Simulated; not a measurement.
# B3LYP/6-31G(d) (spherical functions) run of C2H7NSi (SMILES C=N[SiH2]C)

Aim: the vertical singlet–triplet gap of C2H7NSi at B3LYP/6-31G* (spherical functions), from 2 runs. 

Program for the calculation: unnamed code.

63 further runs of the same task are left out: 63 set aside as unsound or not needed. Runs told in other sessions of the task aren't counted.

## 1. The system as given

The species is C2H7NSi (11 atoms), meant as a singlet with charge 0. As SMILES, `C=N[SiH2]C`. The coordinates come from a PBE0-D4/def2-TZVP relaxation. This is one conformer, not always the lowest.

Bond lengths: C1–N2 1.257 Å, N2–Si3 1.747 Å, Si3–C4 1.862 Å, C1–H5 1.097 Å, C1–H6 1.103 Å, Si3–H7 1.497 Å, Si3–H8 1.486 Å, C4–H9 1.092 Å, C4–H10 1.093 Å, C4–H11 1.092 Å. Some angles: C1–N2–Si3 124.0°, N2–Si3–C4 108.8°, N2–C1–H5 120.4°, N2–C1–H6 124.2°, N2–Si3–H7 110.9°, N2–Si3–H8 106.9°, C4–Si3–H7 110.6°, C4–Si3–H8 110.8°, Si3–C4–H9 110.4°, Si3–C4–H10 110.6°.

## 2. A single-point energy at B3LYP/6-31G(d) (spherical functions)

Contents of run.yaml:

```yaml
crystal:
  periodic: [false, false, false]
  atoms:
    - {symbol: C, position_ang: [-0.763200, 2.027200, 0.389900]}
    - {symbol: "N", position_ang: [-0.749500, 1.001600, -0.336400]}
    - {symbol: Si, position_ang: [-0.379200, -0.602800, 0.247400]}
    - {symbol: C, position_ang: [1.068600, -1.271000, -0.713200]}
    - {symbol: H, position_ang: [-0.997700, 3.009000, -0.039500]}
    - {symbol: H, position_ang: [-0.550300, 2.023600, 1.471900]}
    - {symbol: H, position_ang: [-0.075100, -0.581600, 1.713400]}
    - {symbol: H, position_ang: [-1.590400, -1.434700, 0.023400]}
    - {symbol: H, position_ang: [0.849500, -1.270200, -1.783000]}
    - {symbol: H, position_ang: [1.292800, -2.296000, -0.407900]}
    - {symbol: H, position_ang: [1.959900, -0.662200, -0.545500]}
basis:
  gaussian: {orbitals: 6-31G_st_-spherical.json}
hamiltonian: {xc: {name: B3LYP}}
output: {orbitals: {seedname: orbitals}}
accuracy: high
```

The basis set 6-31G* is read from a file made from the Basis Set Exchange's data (not shown).

Launch:

```sh
$ dft run run.yaml --threads 1 --pin off --max-ram 3480MiB --events-out events.jsonl --progress --plain --runs-dir runs
```

The log of the run:

```text
Warning: RAYON_NUM_THREADS=1 ignored (pool sized by the plan → 1); use --threads N
Functional definition: B3LYP
  name "B3LYP"
  parameter a0 = 0.2
  parameter ax = 0.72
  parameter ac = 0.81
  exchange = (1 - a0 - ax)*slater_x + ax*b88_x + a0*exact_x
  correlation = (1 - ac)*vwn_rpa_c + ac*lyp_c
1802 factors; integrals over basis functions are off by at most 3.9e-9 eV
mean field evaluation 1: about -11547.2643 eV, gradient 6.0e1 eV
mean field evaluation 2: about -11536.7614 eV, gradient 8.7e1 eV
mean field evaluation 4: about -11555.4106 eV, gradient 4.3e0 eV
mean field evaluation 8: about -11555.6707 eV, gradient 2.0e-1 eV
mean field evaluation 16: about -11555.6708 eV, gradient 3.1e-5 eV
mean field -11555.67081426 eV, -424.6630697091 hartree, gradient 6.3e-8 eV, S^2 0.000000; 0 other end points of the search recorded, 0 dependent functions left out
reference -11555.67085479 eV, -424.6630711985 hartree; 20, 20 occupied and 54, 54 virtual orbitals, 1802 factors
Total energy: -11555.67085479 eV, -424.6630711985 hartree
```

Run time: 7.5 s. Hardware: 1 thread of Arm Neoverse V1, shared host; peak memory 0.24 GiB.

## 3. The triplet, same level

Contents of in.yaml:

```yaml
crystal:
  periodic: [false, false, false]
  atoms:
    - {symbol: C, position_ang: [-0.763200, 2.027200, 0.389900]}
    - {symbol: N, position_ang: [-0.749500, 1.001600, -0.336400]}
    - {symbol: Si, position_ang: [-0.379200, -0.602800, 0.247400]}
    - {symbol: C, position_ang: [1.068600, -1.271000, -0.713200]}
    - {symbol: H, position_ang: [-0.997700, 3.009000, -0.039500]}
    - {symbol: H, position_ang: [-0.550300, 2.023600, 1.471900]}
    - {symbol: H, position_ang: [-0.075100, -0.581600, 1.713400]}
    - {symbol: H, position_ang: [-1.590400, -1.434700, 0.023400]}
    - {symbol: H, position_ang: [0.849500, -1.270200, -1.783000]}
    - {symbol: H, position_ang: [1.292800, -2.296000, -0.407900]}
    - {symbol: H, position_ang: [1.959900, -0.662200, -0.545500]}
basis:
  gaussian: {orbitals: 6-31G_st_-spherical.json}
magnetization: {spin_polarized: true, initial_magnetization: 2}
output: {orbitals: {seedname: orbitals}}
total_charge: 0
hamiltonian: {xc: {name: B3LYP}}
accuracy: high
```

The basis set 6-31G* is read from a file made from the Basis Set Exchange's data (not shown).

Launch:

```sh
$ dft run in.yaml --threads 1 --pin off --max-ram 3480MiB --events-out events.jsonl --progress --plain --runs-dir runs
```

The log of the run, shortened:

```text
Warning: RAYON_NUM_THREADS=1 ignored (pool sized by the plan → 1); use --threads N
[... 7 set-up lines as earlier in the session ...]
1802 factors; integrals over basis functions are off by at most 3.9e-9 eV
mean field evaluation 1: about -11543.8143 eV, gradient 4.0e1 eV
mean field evaluation 2: about -11537.9751 eV, gradient 5.2e1 eV
mean field evaluation 4: about -11551.7120 eV, gradient 3.4e0 eV
mean field evaluation 8: about -11551.9848 eV, gradient 2.1e-1 eV
mean field evaluation 16: about -11551.9852 eV, gradient 7.5e-4 eV
mean field evaluation 32: about -11551.9852 eV, gradient 2.2e-8 eV
mean field -11551.98515513 eV, -424.5276242344 hartree, gradient 2.2e-8 eV, S^2 2.005454; 2 other end points of the search recorded, 0 dependent functions left out
reference -11551.98519479 eV, -424.5276256918 hartree; 21, 19 occupied and 53, 55 virtual orbitals, 1802 factors
Total energy: -11551.98519479 eV, -424.5276256918 hartree
```

It took 16 s on 1 thread of Arm Neoverse V1, shared host; peak memory 0.35 GiB.

## 4. What came out

At B3LYP/6-31G* (spherical functions):

| quantity | value |
| --- | --- |
| singlet: total energy | -424.66307 Eh |
| singlet: HOMO energy | -6.59 eV |
| singlet: LUMO energy | -0.61 eV |
| singlet: HOMO–LUMO gap | 5.98 eV |
| triplet: total energy | -424.52763 Eh |
| triplet: HOMO energy (highest over α and β) | -2.79 eV |
| triplet: ⟨S²⟩ | 2.005 |
| vertical energy of the triplet above the singlet | 3.686 eV |

**Reading.** At this shape the triplet lies 3.69 eV (85 kcal/mol) above the singlet.
